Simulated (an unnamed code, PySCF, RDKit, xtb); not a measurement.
# Which structure has the formula C3H4BLi?, part 2 of 2

Task: start from the formula C3H4BLi, draw up candidate structures, narrow them down in stages, and characterise the one that lies lowest at 298.15 K.

xtb, the unnamed code and PySCF; isolated molecules.

## Step 11: Putting it together

Energies in kcal/mol from c442a; G adds the thermal terms to the CCSD(T)/def2-TZVP energy.

| label | SMILES | spin | r2SCAN-D4/def2-SVP, relaxed | HF/def2-TZVP | MP2/def2-TZVP | CCSD(T)/def2-TZVP | G | share at equilibrium | T1 |
| --- | --- | --- | --- | --- | --- | --- | --- | --- | --- |
| c442a | [H]1[CH]2[BH]3[C]4[CH][Li]1342 ‡ | singlet | 0.0 | 0.0 | 0.0 | 0.0 | 0.0 | 100.0 % | 0.014 |
| c646a | [H]1[BH]2[CH]3[C]4[CH][Li]1243 ‡ | singlet | 3.1 | 5.8 | 5.9 | 6.3 | 5.8 | < 0.1 % | 0.016 |
| c535a | [CH]12[Li]34[CH]5[BH]13[CH]254 ‡ | singlet | -1.8 | 13.1 | 5.7 | 8.1 | 11.5 | < 0.1 % | 0.015 |
| c414b | [BH]1[CH]2[Li]3[CH2][C]132 ‡ | singlet | 5.7 | 12.5 | 13.3 | 14.8 | 15.7 | < 0.1 % | 0.013 |

‡ marks the bonded skeleton alone, with all bonds drawn single: no Lewis structure was assigned that passes a check against the bond lengths.

Lowest found: c442a, `[H]1[CH]2[BH]3[C]4[CH][Li]1342` ‡, a singlet of point group C1. Bond lengths: C2–C3 1.234 Å, C1–B4 1.471 Å, C2–B4 1.556 Å, C1–Li5 2.095 Å, C2–Li5 2.080 Å, B4–Li5 2.251 Å, C1–H6 1.096 Å, C1–H7 1.110 Å, B4–H8 1.213 Å, C3–H9 1.077 Å. Some angles: C3–C2–B4 165.9°, C3–C2–Li5 90.9°, B4–C2–Li5 75.0°, C1–B4–C2 116.9°, C1–B4–Li5 64.6°, C2–B4–Li5 63.1°, B4–C1–Li5 76.1°, C1–Li5–C2 76.3°, C1–Li5–B4 39.4°, C2–Li5–B4 41.9°.

```xyz
9

C     0.0952   -0.1886   -1.6383
C     0.3180   -0.0294    0.9264
C    -0.4297    0.0078    1.9073
B     0.9737   -0.2795   -0.4618
Li   -1.1173   -1.0610   -0.1691
H     0.4221   -0.4445   -2.6521
H    -0.8778    0.3444   -1.6342
H     2.1068   -0.7110   -0.4891
H    -0.9635    0.1212    2.8359
```

‡ marks the bonded skeleton alone, with all bonds drawn single: no Lewis structure was assigned that passes a check against the bond lengths.

## Step 12: Density, orbitals and dipole (PBE0/def2-TZVPD)

Input file input.yaml:

```yaml
basis:
  gaussian: {orbitals: def2-TZVPD}
crystal:
  periodic: [false, false, false]
  atoms:
    - {symbol: C, position_ang: [0.095245, -0.188637, -1.638292]}
    - {symbol: C, position_ang: [0.317996, -0.029368, 0.926389]}
    - {symbol: C, position_ang: [-0.429726, 0.007829, 1.907309]}
    - {symbol: B, position_ang: [0.973720, -0.279515, -0.461794]}
    - {symbol: Li, position_ang: [-1.117306, -1.060971, -0.169086]}
    - {symbol: H, position_ang: [0.422058, -0.444504, -2.652129]}
    - {symbol: H, position_ang: [-0.877829, 0.344420, -1.634243]}
    - {symbol: H, position_ang: [2.106771, -0.711040, -0.489084]}
    - {symbol: H, position_ang: [-0.963488, 0.121160, 2.835896]}
hamiltonian: {xc: pbe0}
output: {forces: true, orbitals: {seedname: orbitals}}
```

On the command line:

```
dft run input.yaml --threads 2 --pin off --max-ram 4350MiB --events-out events.jsonl --progress --plain --runs-dir runs
```

The log of the run, shortened:

```text
Warning: RAYON_NUM_THREADS=2 ignored (pool sized by the plan → 2); use --threads N
Functional definition: PBE0
  name "PBE0"
[...]
1056 factors; their error is unknown
[...]
mean field -4051.67859742 eV, -148.8964421286 hartree, gradient 3.5e-5 eV, S^2 0.000000; 0 other end points of the search recorded, 0 dependent functions left out
[...]
reference -4051.67864486 eV, -148.8964438723 hartree; 15, 15 occupied and 186, 186 virtual orbitals, 1056 factors
[...]
Atom 4 at    -1.117306    -1.060971    -0.169086 Å, force     0.024474    -0.007201     0.008418 eV/Å
Atom 5 at     0.422058    -0.444504    -2.652129 Å, force    -0.123240     0.062162     0.341957 eV/Å
Atom 6 at    -0.877829     0.344420    -1.634243 Å, force     0.262953    -0.119731    -0.031431 eV/Å
Atom 7 at     2.106771    -0.711040    -0.489084 Å, force    -0.287767     0.120085     0.018103 eV/Å
Atom 8 at    -0.963488     0.121160     2.835896 Å, force     0.176094    -0.052941    -0.335492 eV/Å
Dipole moment:    -1.016207    -0.416579     0.357111 e Å
```

Wall time 15 s (2 threads of AMD EPYC (Zen 3), shared host); peak memory 0.41 GiB.

## Step 13: Frequencies after a tight-binding relaxation (GFN2-xTB)

Input file start.xyz:

```xyz
9
c442a
C      0.095245    -0.188637    -1.638292
C      0.317996    -0.029368     0.926389
C     -0.429726     0.007829     1.907309
B      0.973720    -0.279515    -0.461794
Li    -1.117306    -1.060971    -0.169086
H      0.422058    -0.444504    -2.652129
H     -0.877829     0.344420    -1.634243
H      2.106771    -0.711040    -0.489084
H     -0.963488     0.121160     2.835896
```

On the command line:

```
xtb start.xyz --gfn 2 --ohess tight
```

The log of the run, shortened:

```text
[...]
         ::                     SUMMARY                     ::
         :::::::::::::::::::::::::::::::::::::::::::::::::::::
         :: total energy              -9.860279648944 Eh    ::
         :: gradient norm              0.000263449744 Eh/a0 ::
         :: HOMO-LUMO gap              2.884740198570 eV    ::
         ::.................................................::
         :: SCC energy               -10.079698695244 Eh    ::
         :: -> isotropic ES            0.054599464232 Eh    ::
         :: -> anisotropic ES          0.008700323520 Eh    ::
         :: -> anisotropic XC          0.009596419439 Eh    ::
         :: -> dispersion             -0.004234040662 Eh    ::
         :: repulsion energy           0.219419046301 Eh    ::
         :: add. restraining           0.000000000000 Eh    ::
         :: total charge              -0.000000000000 e     ::
         :::::::::::::::::::::::::::::::::::::::::::::::::::::
[...]
          | TOTAL ENERGY               -9.860279648945 Eh   |
          | TOTAL ENTHALPY             -9.797185413354 Eh   |
          | TOTAL FREE ENERGY          -9.833071553086 Eh   |
          | GRADIENT NORM               0.000263342652 Eh/α |
[...]
```

## Step 14: Electronic excitations (TD-PBE0/def2-SVPD)

An in-house driver calls PySCF's response routines at TD-PBE0/def2-SVPD; it has no typed input.

The log of the run:

```text
coarse grid: 7904 points
cycle   1  E = -148.6388450317  dE =  3.761e-01  |g| = 5.276e-01  |ddm| = 6.327e+00
cycle   2  E = -148.5011644731  dE =  1.377e-01  |g| = 8.548e-01  |ddm| = 2.141e+00
cycle   3  E = -148.7203230877  dE = -2.192e-01  |g| = 1.755e-01  |ddm| = 1.502e+00
cycle   4  E = -148.7283588477  dE = -8.036e-03  |g| = 4.559e-02  |ddm| = 2.625e-01
cycle   5  E = -148.7286647306  dE = -3.059e-04  |g| = 2.753e-02  |ddm| = 9.131e-02
cycle   6  E = -148.7289023062  dE = -2.376e-04  |g| = 1.545e-03  |ddm| = 3.753e-02
cycle   7  E = -148.7289031084  dE = -8.022e-07  |g| = 4.219e-04  |ddm| = 5.521e-03
final grid: 77168 points
cycle   8  E = -148.7437607457  dE = -6.069e-05  |g| = 8.723e-03  |ddm| = 1.344e-01
cycle   9  E = -148.7437254058  dE =  3.534e-05  |g| = 1.430e-02  |ddm| = 3.453e-02
cycle  10  E = -148.7437807270  dE = -5.532e-05  |g| = 3.051e-03  |ddm| = 1.931e-02
cycle  11  E = -148.7437832000  dE = -2.473e-06  |g| = 5.147e-04  |ddm| = 4.122e-03
cycle  12  E = -148.7437832599  dE = -5.987e-08  |g| = 2.369e-04  |ddm| = 9.878e-04
cycle  13  E = -148.7437832780  dE = -1.818e-08  |g| = 3.873e-05  |ddm| = 3.781e-04
cycle  14  E = -148.7437832786  dE = -5.798e-10  |g| = 9.546e-06  |ddm| = 1.048e-04
converged SCF energy = -148.7437832786

Static polarisability (au): isotropic 65.013, principal 48.459 60.305 86.275

Singlet excitations
state   eV       nm        f      main configurations
  1   3.6601    338.7   0.04950   H->L 0.96
  2   4.9488    250.5   0.08617   H->L+1 0.59, H->L+2 0.12, H->L+3 0.10
  3   5.0669    244.7   0.09649   H->L+2 0.71, H->L+1 0.17
  4   5.2411    236.6   0.02303   H->L+3 0.79, H->L+2 0.11
  5   5.3568    231.5   0.03687   H-1->L 0.70, H-1->L+1 0.11, H->L+1 0.11
  6   5.7171    216.9   0.04353   H->L+4 0.81
  7   5.9443    208.6   0.02832   H->L+5 0.91
  8   6.1961    200.1   0.01763   H-1->L+1 0.61, H-2->L 0.20

Triplet excitations (Tamm-Dancoff, eV): 2.8977 3.8530 4.7733
```

The roots found:

| excited state | energy (eV) | strength |
| --- | --- | --- |
| 1 | 3.660 | 0.0495 |
| 2 | 4.949 | 0.0862 |
| 3 | 5.067 | 0.0965 |
| 4 | 5.241 | 0.0230 |
| 5 | 5.357 | 0.0369 |
| 6 | 5.717 | 0.0435 |
| 7 | 5.944 | 0.0283 |
| 8 | 6.196 | 0.0176 |

## Step 15: NMR shieldings (GIAO PBE0/pcSseg-1)

An in-house driver calls PySCF's response routines at GIAO PBE0/pcSseg-1; it has no typed input.

The log of the run:

```text
coarse grid: 7904 points
cycle   1  E = -148.7182144391  dE =  4.088e-01  |g| = 5.373e-01  |ddm| = 2.578e+00
cycle   2  E = -148.5916078155  dE =  1.266e-01  |g| = 8.438e-01  |ddm| = 1.220e+00
cycle   3  E = -148.7995949811  dE = -2.080e-01  |g| = 1.858e-01  |ddm| = 8.216e-01
cycle   4  E = -148.8084395184  dE = -8.845e-03  |g| = 4.350e-02  |ddm| = 1.572e-01
cycle   5  E = -148.8086892208  dE = -2.497e-04  |g| = 2.803e-02  |ddm| = 5.369e-02
cycle   6  E = -148.8089275219  dE = -2.383e-04  |g| = 1.551e-03  |ddm| = 2.532e-02
cycle   7  E = -148.8089283079  dE = -7.859e-07  |g| = 3.609e-04  |ddm| = 2.551e-03
final grid: 77168 points
cycle   8  E = -148.8239593437  dE = -6.740e-05  |g| = 8.818e-03  |ddm| = 2.997e-02
cycle   9  E = -148.8239268913  dE =  3.245e-05  |g| = 1.408e-02  |ddm| = 1.767e-02
cycle  10  E = -148.8239786224  dE = -5.173e-05  |g| = 3.203e-03  |ddm| = 1.127e-02
cycle  11  E = -148.8239812513  dE = -2.629e-06  |g| = 5.486e-04  |ddm| = 2.731e-03
cycle  12  E = -148.8239813156  dE = -6.430e-08  |g| = 2.513e-04  |ddm| = 6.099e-04
cycle  13  E = -148.8239813352  dE = -1.953e-08  |g| = 4.288e-05  |ddm| = 2.618e-04
cycle  14  E = -148.8239813358  dE = -6.679e-10  |g| = 9.275e-06  |ddm| = 5.902e-05
converged SCF energy = -148.8239813358

GIAO shielding tensors (ppm)
atom      isotropic    diamagn.    paramagn.     s11        s22        s33       span
  0 C       80.878     256.418    -175.540    -49.719    122.697    169.655    219.374
  1 C       69.319     256.892    -187.573    -52.867    -28.770    289.593    342.460
  2 C       79.026     264.062    -185.036     21.347     26.809    188.921    167.574
  3 B       78.362     193.580    -115.218      9.507     92.785    132.795    123.289
  4 Li      87.848     102.506     -14.658     80.913     87.034     95.598     14.685
  5 H       26.836      29.618      -2.782     23.853     25.843     30.811      6.958
  6 H       27.703      32.307      -4.603     22.350     28.564     32.196      9.846
  7 H       26.509      28.122      -1.613     25.397     26.125     28.006      2.609
  8 H       27.716      32.211      -4.495     24.120     24.576     34.451     10.332
```

Isotropic shieldings (absolute, not shifts):

| atoms | shielding (ppm) |
| --- | --- |
| C1 | 80.9 |
| C2 | 69.3 |
| C3 | 79.0 |
| B4 | 78.4 |
| Li5 | 87.8 |
| H6 | 26.84 |
| H7 | 27.70 |
| H8 | 26.51 |
| H9 | 27.72 |

## Step 16: The cation at the same geometry (PBE0/def2-TZVPD)

input.yaml, as its differences from that of step 12:

```diff
@@ -1,3 +1 @@
-basis:
-  gaussian: {orbitals: def2-TZVPD}
 crystal:
@@ -14,3 +12,10 @@
     - {symbol: H, position_ang: [-0.963488, 0.121160, 2.835896]}
-hamiltonian: {xc: pbe0}
-output: {forces: true, orbitals: {seedname: orbitals}}
+basis:
+  gaussian:
+    orbitals: def2-TZVPD
+total_charge: 1
+magnetization:
+  spin_polarized: true
+  initial_magnetization: 1
+hamiltonian:
+  xc: {name: PBE0}
```

On the command line:

```
dft run input.yaml --threads 2 --pin off --max-ram 4350MiB --events-out events.jsonl --progress --plain --runs-dir runs
```

The log of the run, shortened:

```text
Warning: RAYON_NUM_THREADS=2 ignored (pool sized by the plan → 2); use --threads N
[... 2 set-up lines as earlier in the session ...]
[...]
1056 factors; their error is unknown
[...]
mean field -4043.81189790 eV, -148.6073462536 hartree, gradient 4.4e-5 eV, S^2 0.758129; 0 other end points of the search recorded, 0 dependent functions left out
reference -4043.81193465 eV, -148.6073476043 hartree; 15, 14 occupied and 186, 187 virtual orbitals, 1056 factors
Total energy: -4043.81193465 eV, -148.6073476043 hartree
```

Wall time 25 s (2 threads of AMD EPYC (Zen 3), shared host); peak memory 0.48 GiB.

Difference from the parent: 7.87 eV.

## Step 17: The anion at the same geometry (PBE0/def2-TZVPD)

input.yaml, as its differences from that of step 16:

```diff
@@ -13,9 +13,6 @@
 basis:
-  gaussian:
-    orbitals: def2-TZVPD
-total_charge: 1
-magnetization:
-  spin_polarized: true
-  initial_magnetization: 1
-hamiltonian:
-  xc: {name: PBE0}
+  gaussian: {orbitals: def2-TZVPD}
+total_charge: -1
+magnetization: {spin_polarized: true, initial_magnetization: 1}
+hamiltonian: {xc: {name: PBE0}}
+scf: {lower_state_search: off}
```

On the command line:

```
dft run input.yaml --threads 2 --pin off --max-ram 4350MiB --events-out events.jsonl --progress --plain --runs-dir runs
```

The log of the run, shortened:

```text
Warning: RAYON_NUM_THREADS=2 ignored (pool sized by the plan → 2); use --threads N
[... 2 set-up lines as earlier in the session ...]
[...]
1056 factors; their error is unknown
[...]
mean field -4051.99309259 eV, -148.9079996130 hartree, gradient 5.6e-6 eV, S^2 0.750716; 0 other end points of the search recorded, 0 dependent functions left out
reference -4051.99317160 eV, -148.9080025166 hartree; 16, 15 occupied and 185, 186 virtual orbitals, 1056 factors
Total energy: -4051.99317160 eV, -148.9080025166 hartree
Checks for a lower state left out: stability, starts, cluster_reference, orbital_swaps, neighbouring_geometries, increment
```

Run time: 16 s. Hardware: 2 threads of AMD EPYC (Zen 3), shared host; peak memory 0.45 GiB.

Parent less the species with the added electron: 0.31 eV.

## Step 18: The triplet at the same geometry (PBE0/def2-TZVPD)

input.yaml, as its differences from that of step 17:

```diff
@@ -13,6 +13,8 @@
 basis:
-  gaussian: {orbitals: def2-TZVPD}
-total_charge: -1
-magnetization: {spin_polarized: true, initial_magnetization: 1}
-hamiltonian: {xc: {name: PBE0}}
-scf: {lower_state_search: off}
+  gaussian:
+    orbitals: def2-TZVPD
+magnetization:
+  spin_polarized: true
+  initial_magnetization: 2
+hamiltonian:
+  xc: {name: PBE0}
```

On the command line:

```
dft run input.yaml --threads 2 --pin off --max-ram 4350MiB --events-out events.jsonl --progress --plain --runs-dir runs
```

The log of the run, shortened:

```text
Warning: RAYON_NUM_THREADS=2 ignored (pool sized by the plan → 2); use --threads N
[... 2 set-up lines as earlier in the session ...]
[...]
1056 factors; their error is unknown
[...]
mean field -4048.77192646 eV, -148.7896239413 hartree, gradient 6.1e-5 eV, S^2 2.011359; 2 other end points of the search recorded, 0 dependent functions left out
reference -4048.77197862 eV, -148.7896258582 hartree; 16, 14 occupied and 185, 187 virtual orbitals, 1056 factors
Total energy: -4048.77197862 eV, -148.7896258582 hartree
```

Wall time 29 s (2 threads of AMD EPYC (Zen 3), shared host); peak memory 0.49 GiB.

It lies 2.91 eV above the singlet.

## Step 19: Stability of the closed-shell solution (PBE0/def2-SVP)

Input file run.py:

```python
from pyscf import gto, dft

system = gto.Mole()
system.atom = [
    ('C', (0.095245, -0.188637, -1.638292)),
    ('C', (0.317996, -0.029368, 0.926389)),
    ('C', (-0.429726, 0.007829, 1.907309)),
    ('B', (0.973720, -0.279515, -0.461794)),
    ('Li', (-1.117306, -1.060971, -0.169086)),
    ('H', (0.422058, -0.444504, -2.652129)),
    ('H', (-0.877829, 0.344420, -1.634243)),
    ('H', (2.106771, -0.711040, -0.489084)),
    ('H', (-0.963488, 0.121160, 2.835896)),
]
system.verbose = 3
system.spin = 0
system.max_memory = 3100
system.basis = 'def2-svp'
system.build()

mf = dft.RKS(system)
mf.xc = 'pbe0'
mf = mf.density_fit(auxbasis='def2-universal-jkfit')
mf.grids.level = 3
mf.max_cycle = 100
mf.kernel()
if not mf.converged:
    mf = mf.newton().run(mf.mo_coeff, mf.mo_occ)

etot = mf.e_tot
print('E = %.10f Eh' % etot)
mo_i, mo_e, stable_i, stable_e = mf.stability(internal=True, external=True, return_status=True)
print('stable: internal', stable_i, 'external', stable_e)
```

On the command line:

```
OMP_NUM_THREADS=2 python run.py
```

The log of the run:

```text
converged SCF energy = -148.736030048315
E = -148.7360300483 Eh
<class 'pyscf.df.df_jk.DFRKS'> wavefunction is stable in the internal stability analysis
<class 'pyscf.df.df_jk.DFRKS'> wavefunction is stable in the real -> complex stability analysis
<class 'pyscf.df.df_jk.DFRKS'> wavefunction is stable in the RHF/RKS -> UHF/UKS stability analysis
stable: internal True external True
```

## Step 20: What came out

What follows sums up all 2 parts.

| quantity | value |
| --- | --- |
| lowest structure found | [H]1[CH]2[BH]3[C]4[CH][Li]1342 ‡, singlet, C1 |
| next finalist | [H]1[BH]2[CH]3[C]4[CH][Li]1243 ‡, singlet, 5.8 kcal/mol higher in G |
| share at equilibrium, among the finalists | 100.0 % |
| funnel | 90 starts, 66 minima at GFN2-xTB, 20 screening runs, 6 relaxed, 4 ranked |
| harmonic wavenumbers, lowest and highest (r2SCAN-D4/def2-SVP) | 178 and 3437 cm⁻¹ |
| rotational constants, same geometry | 0.5314, 0.147, 0.1233 cm⁻¹ |
| dipole moment (PBE0/def2-TZVPD) | 5.55 D |
| HOMO energy (PBE0/def2-TZVPD) | -5.95 eV |
| LUMO energy (PBE0/def2-TZVPD) | -1.25 eV |
| HOMO–LUMO gap (PBE0/def2-TZVPD) | 4.70 eV |
| lowest excitation (TD-PBE0/def2-SVPD) | 3.66 eV (f = 0.050) |
| strongest of the states computed, same level | 5.07 eV (f = 0.096) |
| lowest triplet excitation, same level, Tamm-Dancoff | 2.90 eV |
| vertical ionisation energy | 7.87 eV |
| vertical electron affinity | 0.31 eV |
| vertical triplet less singlet | +2.91 eV |

In words: The lowest structure found is `[H]1[CH]2[BH]3[C]4[CH][Li]1342` ‡. Among the finalists first place is clear (5.8 kcal/mol); structures outside the list aren't covered. HF/def2-TZVP and MP2/def2-TZVP already put its bonding pattern lowest among the structures in one piece; r2SCAN-D4/def2-SVP, relaxed favours the singlet [CH]12[Li]34[CH]5[BH]13[CH]254 ‡. 11 minima inside the window were never screened. The search is not exhaustive (a finite list of starts, one conformer a finalist), so a lower isomer can't be ruled out. Patterns outside the rules of the enumeration were met only by chance. Bonds to the alkali or alkaline-earth atom are largely ionic, and its place along soft bends is ill-defined.

‡ marks the bonded skeleton alone, with all bonds drawn single: no Lewis structure was assigned that passes a check against the bond lengths.
